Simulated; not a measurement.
# NaHF2: the cost of one run

Computed with an electronic-structure code (DFT PBE+D3(BJ), scalar-relativistic, plane waves, PAW, unless a step's input says otherwise).

2 further runs of the same task are left out: 2 set aside as unsound or not needed.

## 1. The structure to begin with

The structure is trigonal, space group R-3m (No. 166). The conventional cell has a = 3.473 Å, b = 3.473 Å, c = 13.829 Å, α = 90.00°, β = 90.00°, γ = 120.00°. Around Na (site symmetry -3m) lie 6 F at 2.32 Å. Around H (site symmetry -3m) lie 2 F at 1.14 Å. F (site symmetry 3m) is surrounded by 1 H at 1.14 Å.

Coordinates:

```
Na H F
1.0
     1.73627    1.00244    4.60970
    -1.73627    1.00244    4.60970
     0.00000   -2.00488    4.60970
Na H F
1 1 2
Direct
  0.00000 0.00000 0.00000
  0.50000 0.50000 0.50000
  0.41730 0.41730 0.41730
  0.58270 0.58270 0.58270
```

This cell was relaxed beforehand with the same method: volume 12.03 Å³/atom, gap on the mesh 6.94 eV.

## 2. Relaxing to 0.001 eV/Å

The response runs start from a cell at rest, found with their own mesh and filling of the bands.

input.yaml reads:

```yaml
crystal:
  lattice:
    - [1.7362746757, 1.0024386514, 4.6097045597]
    - [-1.7362746757, 1.0024386514, 4.6097045597]
    - [0.0, -2.0048773028, 4.6097045597]
  atoms:
    - { symbol: Na, position: [0.0, 0.0, 0.0] }
    - { symbol: H, position: [0.5, 0.5, 0.5] }
    - { symbol: F, position: [0.4172982489, 0.4172982489, 0.4172982489] }
    - { symbol: F, position: [0.5827017511, 0.5827017511, 0.5827017511] }
basis:
  ecutwfc: 420
kpoints:
  mp_grid: { grid: [12, 12, 12] }
hamiltonian:
  xc: pbe
  dispersion: d3bj
scf:
  occupations: { method: fixed }
output:
  forces: true
  stress: true
  eigenvalues: true
relax:
  adjacent_minimum: "off"
  f_tol: 0.001
  max_steps: 60
  cell: { stress_tol: 0.01 }
```

Command:

```sh
> dft run input.yaml --threads 1 --pin off --max-ram 2560MiB --backend cpu --events-out ev --progress --plain --runs-dir out
```

**Question.** How long does this run take on 1 thread of Intel Xeon Platinum 8488C (Sapphire Rapids), shared host, and how much memory does it need?

About 34 s, with a peak of 0.47 GiB.
